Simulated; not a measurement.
**CdSi2: a trial structure relaxed**

Aim: relax CdSi2 from this start, ThSi2 type (I4_1/amd, No. 141), and see where it ends.

Computed with an electronic-structure code (DFT PBE, scalar-relativistic, plane waves, PAW, unless a step's input says otherwise).

## Step 1: The starting structure

The structure is tetragonal, space group I4_1/amd (No. 141). Conventional cell: a = 3.967 Å, b = 3.967 Å, c = 13.795 Å, α = 90.00°, β = 90.00°, γ = 90.00°. Cd (site symmetry -4m2) is surrounded by 12 Si at 3.03 Å. Si (site symmetry 2mm) has 3 Si at 2.29 to 2.30 Å and 6 Cd at 3.03 Å as nearest neighbours.

As a file:

```
Cd Si
1.0
    -1.98371    1.98371    6.89730
     1.98371   -1.98371    6.89730
     1.98371    1.98371   -6.89730
Cd Si
2 4
Direct
  0.00000 0.00000 0.00000
  0.75000 0.25000 0.50000
  0.41650 0.41650 0.00000
  0.16650 0.66650 0.50000
  0.33350 0.83350 0.50000
  0.58350 0.58350 0.00000
```

## Step 2: Probe: one point at the start

input.yaml reads:

```yaml
crystal:
  lattice:
    - [-1.9837058416, 1.9837058416, 6.8972961714]
    - [1.9837058416, -1.9837058416, 6.8972961714]
    - [1.9837058416, 1.9837058416, -6.8972961714]
  atoms:
    - { symbol: Cd, position: [0.0, 0.0, 0.0] }
    - { symbol: Cd, position: [0.75, 0.25, 0.5] }
    - { symbol: Si, position: [0.4165, 0.4165, 0.0] }
    - { symbol: Si, position: [0.1665, 0.6665, 0.5] }
    - { symbol: Si, position: [0.3335, 0.8335, 0.5] }
    - { symbol: Si, position: [0.5835, 0.5835, 0.0] }
basis:
  ecutwfc: 420
kpoints:
  mp_grid: { grid: [6, 6, 6] }
hamiltonian:
  xc: pbe
scf:
  occupations: { method: gaussian, width: 0.1 }
  lower_state_search: "off"
output:
  forces: true
  stress: true
  eigenvalues: true
```

On the command line:

```sh
> dft run input.yaml --threads 1 --pin off --max-ram 2560MiB --backend cpu --events-out ev --progress --plain --runs-dir out
```

Standard output, shortened:

```text
[...]
SCF converged after 7 iterations
Free energy (F): -19049.365717 eV
[...]
E sigma→0 (E₀):  -19049.360808 eV
Entropy (-TS):   -0.009818 eV (-1.636 meV/atom)
Fermi energy:    11.403461 eV
[...]
--- Forces (eV/Å), atoms counted from 1 ---
  atom   1  Cd     0.00000000    -0.00000000     0.00000000
  atom   2  Cd     0.00000000     0.00000000     0.00000000
  atom   3  Si     0.00000000     0.00000000     0.42555745
  atom   4  Si     0.00000000     0.00000000     0.42555745
  atom   5  Si     0.00000000     0.00000000    -0.42555745
  atom   6  Si     0.00000000     0.00000000    -0.42555745
[...]
--- Stress (GPa, compression-positive) ---
        7.861690       0.000000       0.000000
        0.000000       7.861690       0.000000
        0.000000      -0.000000       8.177183
  P = ⅓ Tr σ = 7.9669 GPa (79.669 kbar)
--- Band table (eV; the first three rows and the last of 30) ---
[...]
```

Wall time 3.1 s (1 thread of Intel Xeon 6975P-C (Granite Rapids), shared host); peak memory 0.42 GiB.

Read-out: pressure 8.0 GPa, largest force 0.43 eV/Å, gap on this mesh none (metal). Stress or forces are large, so a loose relaxation on a coarse mesh comes first.

## Step 3: Rough relaxation on the coarse mesh

input.yaml: that of step 2 with these lines changed.

```diff
@@ -25 +25,6 @@
   eigenvalues: true
+relax:
+  adjacent_minimum: "off"
+  f_tol: 0.04
+  max_steps: 70
+  cell: { stress_tol: 0.4 }
```

On the command line:

```sh
> dft run input.yaml --threads 1 --pin off --max-ram 2560MiB --backend cpu --events-out ev --progress --plain --runs-dir out
```

Standard output:

```text
Warning: RAYON_NUM_THREADS=1 ignored (pool sized by the plan → 1); use --threads N
basis.fft_grid_basis auto: the FFT boxes are laid along the combinations [[1, 0, 1], [0, 1, 1], [0, 0, 1]] of the cell's own vectors, 3.967, 3.967 and 7.446 Å long. The dense box has 27×27×50 points. Along the cell's own vectors, as sized, it would have 50×50×50, 3.43 times as many. Of the 16 symmetry operations that the crystal satisfies within crystal.symmetry.tolerance (time reversal apart; of a slab, those that keep its plane) the dense box along the cell's own vectors carries 16, and the one as laid loses 12 of those. basis.fft_grid_basis: typed keeps the cell's own vectors: state it where this run's energies or levels are differenced outside the engine with another run's, or held beside a run that keeps those vectors.
Engine: dft, x86_64-unknown-linux-gnu
Pseudopotentials: kind: paw
Pseudopotential: Cd, paw, valence charge 20, recommended cutoff 420 eV (normal), Cd.paw
Pseudopotential: Si, paw, valence charge 4, recommended cutoff 420 eV (normal), Si.paw
Functional definition: PBE
  parameter kappa = 0.804
  parameter beta = 0.06672455060314922
  exchange = pbe_x(kappa = kappa, mu = beta*pi^2/3)
  correlation = pbe_c(beta = beta)
Crystal: 6 atoms, lattice volume = 108.566 Å³
Basis set: ecut = 420 eV, 2163 PW (Γ), FFT grids on a1+a3, a2+a3, a3, exchange–correlation on 54×54×100 points (8 copies of the dense FFT grid, shifted against one another)
Bands: 34, of which v1, the nominal top of the filled ones, is band 28 counted from 1 (27 counted from 0)
Symmetry: 16 space group operations
Space group: I41/amd (ITA 141), of the structure as read, at distance tolerance 4.8e-5 Å
k-points: 30 of 216
Non-local potential: Cd, projectors of the file, l = 0: 3, l = 1: 2, l = 2: 2, l = 3: 1
Non-local potential: Si, projectors of the file, l = 0: 2, l = 1: 2, l = 2: 2
PAW form: soft (Blöchl's): semilocal exchange-correlation on the pseudo side does not see the compensation charge
PAW one-centre angular grid: Cd, 590 points (default); XC on 64 Gauss nodes
PAW one-centre angular grid: Si, 110 points (default); XC on 64 Gauss nodes
Initial density: superposition of atomic densities (neutral atoms: chi_scale 0, normalization atom), corrected by the library's trained network
Initial wavefunctions: pseudopotential atomic-orbital guess
Functional: x = pbe(κ = 0.804, μ = 0.2195149727645171), c = pbe(β = 0.06672455060314922)
SCF iter   1: F=—  HF=-19049.364804 eV  |F-HF|=—  |Δ(HF+E_count)|=         —  Δρ=2.78e-3  dr2=8.48e-3  ethr=1.77e-3  ⟨swp⟩=6.0  Hψ=4199  notcnv=0
preconditioner: auto → Kerker (q_TF=auto, 2.443 Å⁻¹)  [metal: Δε(μ)=0.039 eV  Ē_g=9.291 eV  σ=0.100 eV  W_gap=0.22  n_scr=32 (ndim 8)  ℏωp=22.5 eV  f_vac=0.000  D(μ)=1.93/eV (n_scr^D=10)]
SCF iter   2: F=—  HF=-19049.365805 eV  |F-HF|=—  |Δ(HF+E_count)|=   1.00e-3  Δρ=1.68e-3  dr2=2.91e-3  ethr=1.51e-5  ⟨swp⟩=1.9  Hψ=1652  notcnv=0
SCF iter   3: F=—  HF=-19049.365645 eV  |F-HF|=—  |Δ(HF+E_count)|=   1.60e-4  Δρ=4.92e-4  dr2=3.24e-4  ethr=5.21e-6  ⟨swp⟩=2.0  Hψ=1390  notcnv=0
SCF iter   4: F=—  HF=-19049.365592 eV  |F-HF|=—  |Δ(HF+E_count)|=   5.32e-5  Δρ=1.27e-4  dr2=2.28e-5  ethr=5.79e-7  ⟨swp⟩=2.1  Hψ=1498  notcnv=0
SCF iter   5: F=—  HF=-19049.365717 eV  |F-HF|=—  |Δ(HF+E_count)|=   1.25e-4  Δρ=2.87e-5  dr2=1.27e-6  ethr=4.07e-8  ⟨swp⟩=2.2  Hψ=1517  notcnv=0
SCF iter   6: F=—  HF=-19049.365717 eV  |F-HF|=—  |Δ(HF+E_count)|=   8.51e-8  Δρ=1.17e-5  dr2=2.34e-7  ethr=2.27e-9  ⟨swp⟩=2.3  Hψ=1623  notcnv=0
SCF iter   7: F=-19049.365717 eV  HF=-19049.365717 eV  |F-HF|=6.43e-9  |Δ(HF+E_count)|=   4.60e-8  Δρ=2.22e-6  dr2=1.04e-8  ethr=1.79e-10  ⟨swp⟩=6.8  Hψ=3861  notcnv=0
SCF 1 converged in 7 iterations: F = -19049.365717 eV  dr2 = 1.04e-8
relax step   1: F+E_penalty+E_count = -19049.36571736 eV  Δ(F+E_penalty+E_count) = +0.000e0 eV  max|allowed force component| = 4.256e-1 eV/Å  Δτ_max = 0.0000 Å  P = +7.967 GPa  Ω = 108.566 Å³  (7 SCF iters, dr2 threshold 1.00e-7 eV, accepted)
Crystal: 6 atoms, lattice volume = 117.637 Å³
Basis set: ecut = 420 eV, 2283 PW (Γ), FFT grids on a1+a3, a2+a3, a3, exchange–correlation on 54×54×100 points (8 copies of the dense FFT grid, shifted against one another)
Initial density: handed on by an earlier stage of this run
Initial wavefunctions: those handed on with the density
iter 1 solved again at ethr=1.30e-4 eV; its pass at ethr=3.10e-3 eV (dr2=7.27e-2 eV) is discarded
SCF iter   1: F=—  HF=-19049.634486 eV  |F-HF|=—  |Δ(HF+E_count)|=         —  Δρ=5.39e-3  dr2=7.66e-2  ethr=1.30e-4  ⟨swp⟩=1.0  Hψ=5011  notcnv=0
preconditioner: auto → Kerker (q_TF=auto, 2.411 Å⁻¹)  [metal: Δε(μ)=0.001 eV  Ē_g=9.063 eV  σ=0.100 eV  W_gap=0.00  n_scr=32 (ndim 8)  ℏωp=21.7 eV  f_vac=0.000  D(μ)=2.24/eV (n_scr^D=12)]
SCF iter   2: F=—  HF=-19049.616488 eV  |F-HF|=—  |Δ(HF+E_count)|=   1.80e-2  Δρ=3.11e-3  dr2=2.89e-2  ethr=1.30e-4  ⟨swp⟩=1.0  Hψ=1021  notcnv=0
SCF iter   3: F=—  HF=-19049.606610 eV  |F-HF|=—  |Δ(HF+E_count)|=   9.88e-3  Δρ=6.15e-4  dr2=1.00e-3  ethr=5.17e-5  ⟨swp⟩=2.0  Hψ=1371  notcnv=0
SCF iter   4: F=—  HF=-19049.606344 eV  |F-HF|=—  |Δ(HF+E_count)|=   2.66e-4  Δρ=2.53e-4  dr2=8.53e-5  ethr=1.79e-6  ⟨swp⟩=2.1  Hψ=1663  notcnv=0
SCF iter   5: F=—  HF=-19049.606447 eV  |F-HF|=—  |Δ(HF+E_count)|=   1.03e-4  Δρ=7.83e-5  dr2=9.10e-6  ethr=1.52e-7  ⟨swp⟩=2.7  Hψ=1947  notcnv=0
SCF iter   6: F=-19049.606446 eV  HF=-19049.606447 eV  |F-HF|=1.70e-7  |Δ(HF+E_count)|=   3.08e-7  Δρ=1.67e-5  dr2=5.14e-7  ethr=1.07e-9  ⟨swp⟩=5.1  Hψ=4829  notcnv=0
SCF 2 converged in 6 iterations: F = -19049.606446 eV  dr2 = 5.14e-7
relax step   2: F+E_penalty+E_count = -19049.60644642 eV  Δ(F+E_penalty+E_count) = -2.407e-1 eV  max|allowed force component| = 1.353e-1 eV/Å  Δτ_max = 0.0024 Å  P = +1.198 GPa  Ω = 117.637 Å³  energy of the carried Pulay correction = -2.341e-3 eV  (6 SCF iters, dr2 threshold 6.00e-7 eV, accepted)
Crystal: 6 atoms, lattice volume = 119.132 Å³
iter 1 solved again at ethr=3.45e-6 eV; its pass at ethr=3.10e-3 eV (dr2=1.93e-3 eV) is discarded
SCF iter   1: F=—  HF=-19049.621282 eV  |F-HF|=—  |Δ(HF+E_count)|=         —  Δρ=1.03e-3  dr2=2.04e-3  ethr=3.45e-6  ⟨swp⟩=1.9  Hψ=4892  notcnv=0
preconditioner: auto → Kerker (q_TF=auto, 2.406 Å⁻¹)  [metal: Δε(μ)=0.024 eV  Ē_g=8.922 eV  σ=0.100 eV  W_gap=0.13  n_scr=32 (ndim 8)  ℏωp=21.5 eV  f_vac=0.000  D(μ)=2.00/eV (n_scr^D=10)]
SCF iter   2: F=—  HF=-19049.620830 eV  |F-HF|=—  |Δ(HF+E_count)|=   4.52e-4  Δρ=6.41e-4  dr2=8.42e-4  ethr=3.45e-6  ⟨swp⟩=1.0  Hψ=1020  notcnv=0
SCF iter   3: F=—  HF=-19049.620542 eV  |F-HF|=—  |Δ(HF+E_count)|=   2.88e-4  Δρ=1.15e-4  dr2=2.29e-5  ethr=1.50e-6  ⟨swp⟩=2.0  Hψ=1478  notcnv=0
SCF iter   4: F=—  HF=-19049.620648 eV  |F-HF|=—  |Δ(HF+E_count)|=   1.06e-4  Δρ=5.40e-5  dr2=3.93e-6  ethr=4.10e-8  ⟨swp⟩=2.0  Hψ=1571  notcnv=0
SCF iter   5: F=-19049.620648 eV  HF=-19049.620648 eV  |F-HF|=4.16e-9  |Δ(HF+E_count)|=   1.16e-7  Δρ=1.28e-5  dr2=2.20e-7  ethr=1.07e-9  ⟨swp⟩=3.0  Hψ=4188  notcnv=0
SCF 3 converged in 5 iterations: F = -19049.620648 eV  dr2 = 2.20e-7
relax step   3: F+E_penalty+E_count = -19049.62064771 eV  Δ(F+E_penalty+E_count) = -1.420e-2 eV  max|allowed force component| = 7.689e-2 eV/Å  Δτ_max = 0.0077 Å  P = +0.302 GPa  Ω = 119.132 Å³  energy of the carried Pulay correction = -2.709e-3 eV  (5 SCF iters, dr2 threshold 6.00e-7 eV, accepted)
Crystal: 6 atoms, lattice volume = 120.530 Å³
Basis set: ecut = 420 eV, 2341 PW (Γ), FFT grids on a1+a3, a2+a3, a3, exchange–correlation on 54×54×100 points (8 copies of the dense FFT grid, shifted against one another)
iter 1 solved again at ethr=9.47e-6 eV; its pass at ethr=3.10e-3 eV (dr2=5.30e-3 eV) is discarded
SCF iter   1: F=—  HF=-19049.631783 eV  |F-HF|=—  |Δ(HF+E_count)|=         —  Δρ=1.88e-3  dr2=5.43e-3  ethr=9.47e-6  ⟨swp⟩=2.3  Hψ=5411  notcnv=0
preconditioner: auto → Kerker (q_TF=auto, 2.401 Å⁻¹)  [metal: Δε(μ)=0.100 eV  Ē_g=8.870 eV  σ=0.100 eV  W_gap=0.48  n_scr=32 (ndim 8)  ℏωp=21.4 eV  f_vac=0.000  D(μ)=1.49/eV (n_scr^D=2)]
SCF iter   2: F=—  HF=-19049.630787 eV  |F-HF|=—  |Δ(HF+E_count)|=   9.96e-4  Δρ=1.19e-3  dr2=2.34e-3  ethr=9.47e-6  ⟨swp⟩=1.0  Hψ=1020  notcnv=0
preconditioner: auto → Resta (q_TF=auto, 2.401 Å⁻¹)  ε∞=6.8  [insulator: Δε(μ)=0.106 eV  Ē_g=8.867 eV  σ=0.100 eV  W_gap=0.51  n_scr=32 (ndim 8)  ℏωp=21.4 eV  f_vac=0.000  D(μ)=1.48/eV (n_scr^D=2)  ε∞_Penn≈6.8]
SCF iter   3: F=—  HF=-19049.630084 eV  |F-HF|=—  |Δ(HF+E_count)|=   7.03e-4  Δρ=1.64e-4  dr2=3.51e-5  ethr=4.18e-6  ⟨swp⟩=2.0  Hψ=1508  notcnv=0
SCF iter   4: F=—  HF=-19049.630163 eV  |F-HF|=—  |Δ(HF+E_count)|=   7.90e-5  Δρ=8.87e-5  dr2=7.94e-6  ethr=6.27e-8  ⟨swp⟩=2.2  Hψ=1761  notcnv=0
SCF iter   5: F=-19049.630162 eV  HF=-19049.630162 eV  |F-HF|=3.06e-8  |Δ(HF+E_count)|=   1.09e-6  Δρ=1.34e-5  dr2=2.09e-7  ethr=1.07e-9  ⟨swp⟩=4.1  Hψ=4704  notcnv=0
SCF 4 converged in 5 iterations: F = -19049.630162 eV  dr2 = 2.09e-7
relax step   4: F+E_penalty+E_count = -19049.63016229 eV  Δ(F+E_penalty+E_count) = -9.515e-3 eV  max|allowed force component| = 7.652e-2 eV/Å  Δτ_max = 0.0230 Å  P = -0.824 GPa  Ω = 120.530 Å³  energy of the carried Pulay correction = -3.048e-3 eV  (5 SCF iters, dr2 threshold 6.00e-7 eV, accepted)
Crystal: 6 atoms, lattice volume = 119.612 Å³
Basis set: ecut = 420 eV, 2325 PW (Γ), FFT grids on a1+a3, a2+a3, a3, exchange–correlation on 54×54×100 points (8 copies of the dense FFT grid, shifted against one another)
iter 1 solved again at ethr=9.59e-7 eV; its pass at ethr=3.10e-3 eV (dr2=5.37e-4 eV) is discarded
SCF iter   1: F=—  HF=-19049.634151 eV  |F-HF|=—  |Δ(HF+E_count)|=         —  Δρ=5.44e-4  dr2=6.82e-4  ethr=9.59e-7  ⟨swp⟩=2.0  Hψ=4848  notcnv=0
preconditioner: auto → Resta (q_TF=auto, 2.404 Å⁻¹)  ε∞=6.8  [insulator: Δε(μ)=0.121 eV  Ē_g=8.884 eV  σ=0.100 eV  W_gap=0.53  n_scr=32 (ndim 8)  ℏωp=21.5 eV  f_vac=0.000  D(μ)=1.45/eV (n_scr^D=2)  ε∞_Penn≈6.8]
SCF iter   2: F=—  HF=-19049.633967 eV  |F-HF|=—  |Δ(HF+E_count)|=   1.84e-4  Δρ=2.88e-4  dr2=1.88e-4  ethr=9.59e-7  ⟨swp⟩=2.4  Hψ=1396  notcnv=0
SCF iter   3: F=—  HF=-19049.633991 eV  |F-HF|=—  |Δ(HF+E_count)|=   2.37e-5  Δρ=8.46e-5  dr2=8.43e-6  ethr=3.37e-7  ⟨swp⟩=2.0  Hψ=1499  notcnv=0
SCF iter   4: F=-19049.633988 eV  HF=-19049.633988 eV  |F-HF|=6.02e-8  |Δ(HF+E_count)|=   2.68e-6  Δρ=1.76e-5  dr2=4.11e-7  ethr=1.07e-9  ⟨swp⟩=4.3  Hψ=4919  notcnv=0
SCF 5 converged in 4 iterations: F = -19049.633988 eV  dr2 = 4.11e-7
relax step   5: F+E_penalty+E_count = -19049.63398835 eV  Δ(F+E_penalty+E_count) = -3.826e-3 eV  max|allowed force component| = 1.982e-2 eV/Å  Δτ_max = 0.0042 Å  P = -0.282 GPa  Ω = 119.612 Å³  energy of the carried Pulay correction = -2.826e-3 eV  (4 SCF iters, dr2 threshold 6.00e-7 eV, accepted)
Basis set: ecut = 420 eV, 2325 PW (Γ), FFT grids on a1+a3, a2+a3, a3, exchange–correlation on 60×60×108 points (8 copies of the dense FFT grid, shifted against one another)
Initial wavefunctions: pseudopotential atomic-orbital guess (no wavefunctions were taken with the density)
iter 1 solved again at ethr=1.62e-7 eV; its pass at ethr=3.10e-3 eV (dr2=9.10e-5 eV) is discarded
SCF iter   1: F=—  HF=-19049.637110 eV  |F-HF|=—  |Δ(HF+E_count)|=         —  Δρ=1.57e-4  dr2=5.10e-6  ethr=1.62e-7  ⟨swp⟩=3.0  Hψ=6776  notcnv=0
preconditioner: auto → Resta (q_TF=auto, 2.404 Å⁻¹)  ε∞=6.8  [insulator: Δε(μ)=0.118 eV  Ē_g=8.892 eV  σ=0.100 eV  W_gap=0.53  n_scr=32 (ndim 8)  ℏωp=21.5 eV  f_vac=0.000  D(μ)=1.46/eV (n_scr^D=2)  ε∞_Penn≈6.8]
SCF iter   2: F=—  HF=-19049.637164 eV  |F-HF|=—  |Δ(HF+E_count)|=   5.38e-5  Δρ=7.61e-5  dr2=1.46e-6  ethr=9.10e-9  ⟨swp⟩=2.0  Hψ=1572  notcnv=0
SCF iter   3: F=—  HF=-19049.637166 eV  |F-HF|=—  |Δ(HF+E_count)|=   2.23e-6  Δρ=1.89e-5  dr2=1.05e-7  ethr=2.60e-9  ⟨swp⟩=2.7  Hψ=1591  notcnv=0
SCF iter   4: F=—  HF=-19049.637166 eV  |F-HF|=—  |Δ(HF+E_count)|=   1.24e-7  Δρ=2.25e-6  dr2=8.04e-9  ethr=1.87e-10  ⟨swp⟩=2.2  Hψ=1616  notcnv=0
SCF iter   5: F=-19049.637166 eV  HF=-19049.637166 eV  |F-HF|=1.46e-11  |Δ(HF+E_count)|=   1.84e-9  Δρ=4.84e-7  dr2=2.53e-10  ethr=6.86e-12  ⟨swp⟩=4.6  Hψ=3641  notcnv=0
SCF 6 converged in 5 iterations: F = -19049.637166 eV  dr2 = 2.53e-10
relax step   6: F+E_penalty+E_count = -19049.63716616 eV  Δ(F+E_penalty+E_count) = -3.178e-3 eV  max|allowed force component| = 1.963e-2 eV/Å  Δτ_max = 0.0000 Å  P = -0.271 GPa  Ω = 119.612 Å³  stress off target by 3.80e-1 GPa  SCF on the basis re-selected at this cell (its energy is not comparable with the rows above)  (5 SCF iters)
basis re-selected at this cell: Δ(F+E_penalty+E_count) = -3.178e-3 eV, ΔP = +0.011 GPa vs the last step (what re-selecting the basis moved, of the pressure what is left beyond the Pulay correction that the steps carried, after the strain that the cell walked since its last selection, with what the two solves' SCF thresholds leave and, on support functions, any second-order correction that the steps lacked; it is no measure of the basis error at this ecutwfc). The dense FFT grid was sized anew with the basis: this SCF ran on 30×30×54 points, the steps before it on 27×27×50, so part of this shift can come from that change (see relax.cell in the input reference). This SCF's stress stands 3.80e-1 GPa from its target on what of the cell is left free (relax.cell.stress_tol is 4.00e-1 GPa) and its largest allowed force component is 1.96e-2 eV/Å (relax.f_tol is 4.00e-2 eV/Å): within both
SCF converged after 5 iterations
Free energy (F): -19049.637166 eV
Harris-Foulkes:  -19049.637166 eV  (|F-HF|=1.46e-11)
Internal energy: -19049.629856 eV  (E = F + TS)
E sigma→0 (E₀):  -19049.633511 eV
Entropy (-TS):   -0.007310 eV (-1.218 meV/atom)
Fermi energy:    9.897658 eV
--- Per-component energies (eV) ---
  E_band       = -895.578657
  E_kinetic    = 1168.047691
  E_local      = -7828.949118  (includes V_loc(G=0)·N_el)
  E_nonlocal   = 168.143194
  E_hartree    = 3657.188769
  E_xc         = -573.734042
  E_vxc        = -629.514076  (∫ρ·V_xc dr)
  E_paw        = -10215.140456  (= ΣΔE_a)
  E_vpaw       = -1087.682749  (= ΣTr[D̂ρ^β])
  E_aug_tail   = 0.000052  (compensation charges beyond the density's cutoff)
  E_ewald      = -5425.185947
  E_smearing   = -0.007310  (= −TS)
  E_closure    = 0.000000  (closes the sum)
  Σ components = -19049.637166   (vs F -19049.637166, Δ=0.00e0)
--- Forces (eV/Å), atoms counted from 1 ---
  atom   1  Cd     0.00000000     0.00000000     0.00000000
  atom   2  Cd    -0.00000000     0.00000000     0.00000000
  atom   3  Si     0.00000000     0.00000000    -0.01963409
  atom   4  Si     0.00000000     0.00000000    -0.01963409
  atom   5  Si     0.00000000     0.00000000     0.01963409
  atom   6  Si     0.00000000     0.00000000     0.01963409
  max |Σ_I F_I| component: 6.94e-18 eV/Å
--- Stress (GPa, compression-positive) ---
       -0.379768       0.000000       0.000000
        0.000000      -0.379768      -0.000000
        0.000000       0.000000      -0.054255
  P = ⅓ Tr σ = -0.2713 GPa (-2.713 kbar)
--- Band table (eV; the first three rows and the last of 30) ---
  k-point 0: bands = ["-92.8329", "-92.8329", "-53.8925", "-53.8921", "-53.8895", "-53.8895", "-53.8895", "-53.8895", "-2.0634", "0.0841", "0.4628", "1.1113", "1.1529", "1.2162", "1.2260", "1.2260", "1.2326", "1.2326", "1.2400", "1.2654", "2.0961", "6.8163", "6.8163", "7.5331", "8.0230", "8.0230", "8.1893", "8.8007", "9.1588", "10.2359", "11.5872", "12.4532", "12.4532", "13.4041"]
  k-point 1: bands = ["-92.8329", "-92.8329", "-53.8925", "-53.8922", "-53.8896", "-53.8896", "-53.8895", "-53.8895", "-1.6819", "0.1674", "0.6432", "1.1565", "1.1578", "1.1676", "1.2019", "1.2101", "1.2111", "1.2136", "1.2328", "1.6450", "2.1324", "5.3524", "5.4146", "6.2967", "7.0168", "7.5144", "9.5498", "10.1681", "11.3879", "11.4741", "11.6552", "11.7274", "12.1109", "12.5355"]
  k-point 2: bands = ["-92.8329", "-92.8329", "-53.8924", "-53.8922", "-53.8897", "-53.8897", "-53.8897", "-53.8897", "-0.8254", "0.3306", "0.4994", "1.1277", "1.1299", "1.1718", "1.2558", "1.2754", "1.2928", "1.3150", "1.3968", "2.3227", "2.5618", "3.7588", "4.7477", "5.3361", "6.1968", "7.2986", "8.3914", "8.6627", "9.8303", "10.8020", "11.1927", "11.7769", "13.0535", "13.3710"]
  k-point 29: bands = ["-92.8329", "-92.8329", "-53.8923", "-53.8923", "-53.8895", "-53.8895", "-53.8894", "-53.8894", "-1.4196", "-1.4196", "1.1033", "1.1033", "1.1243", "1.1243", "1.1528", "1.1528", "1.2527", "1.2527", "1.3123", "1.3123", "4.2131", "4.2131", "6.5118", "6.5118", "8.4605", "8.4605", "9.0728", "9.0728", "10.3586", "10.3586", "11.0259", "11.0259", "12.3563", "12.3563"]
--- Relaxed structure (5 steps of the walk, 5 accepted, 1 SCFs on fresh bases) ---
  F+E_penalty+E_count = -19049.63716616 eV   max|allowed force component| = 1.963e-2 eV/Å   (the final SCF, on the basis selected at the relaxed cell)
  cell:  # Å, volume = 119.6117 Å³
    - [-2.0320874324593716, 2.0320874324593716, 7.241504111622318]
    - [2.0320874324593716, -2.0320874324593716, 7.241504111622318]
    - [2.0320874324593716, 2.0320874324593716, -7.241504111622318]
  atoms:
    - { symbol: Cd, position: [-2.0435005097730437e-19, -2.043500509773047e-19, -4.663485691472137e-34] }
    - { symbol: Cd, position: [0.75, 0.25, 0.5] }
    - { symbol: Si, position: [0.4185924435502051, 0.4185924435502051, 5.142034952760358e-34] }
    - { symbol: Si, position: [0.1685924435502053, 0.6685924435502053, 0.5000000000000001] }
    - { symbol: Si, position: [0.3314075564497949, 0.8314075564497949, 0.49999999999999994] }
    - { symbol: Si, position: [0.5814075564497949, 0.5814075564497949, 5.543496626545608e-34] }
```

Run time: 20 s. Hardware: 1 thread of Intel Xeon 6975P-C (Granite Rapids), shared host; peak memory 0.46 GiB.

Relaxation path:

| step | E - E(step 1) (eV/cell) | largest force component (eV/Å) | pressure (GPa) | volume (Å³) |
| --- | --- | --- | --- | --- |
| 1 | 0.0000 | 0.4256 | 7.97 | 108.57 |
| 2 | -0.2407 | 0.1353 | 1.20 | 117.64 |
| 3 | -0.2549 | 0.0769 | 0.30 | 119.13 |
| 4 | -0.2644 | 0.0765 | -0.82 | 120.53 |
| 5 | -0.2683 | 0.0198 | -0.28 | 119.61 |
| 6 | -0.2714 | 0.0196 | -0.27 | 119.61 |

Step 1 is the start. Step 6 repeats the geometry before it on a plane-wave basis chosen anew for that cell, so its energy need not be comparable with the rows above.

Lengths and angles in the start's conventional setting:

|  | before | after | change |
| --- | --- | --- | --- |
| a (Å) | 3.967 | 4.064 | +2.4 % |
| b (Å) | 3.967 | 4.064 | +2.4 % |
| c (Å) | 13.795 | 14.483 | +5.0 % |
| volume (Å³/atom) | 18.09 | 19.94 | +10.2 % |
| shortest distance (Å) | 2.290 | 2.358 | +3.0 % |
| space group (0.01 Å) | I4_1/amd | I4_1/amd | same |

Forces and stress were held to the start's 16 operations: a distortion of lower symmetry was not tested.

[end of part 1 of 2]
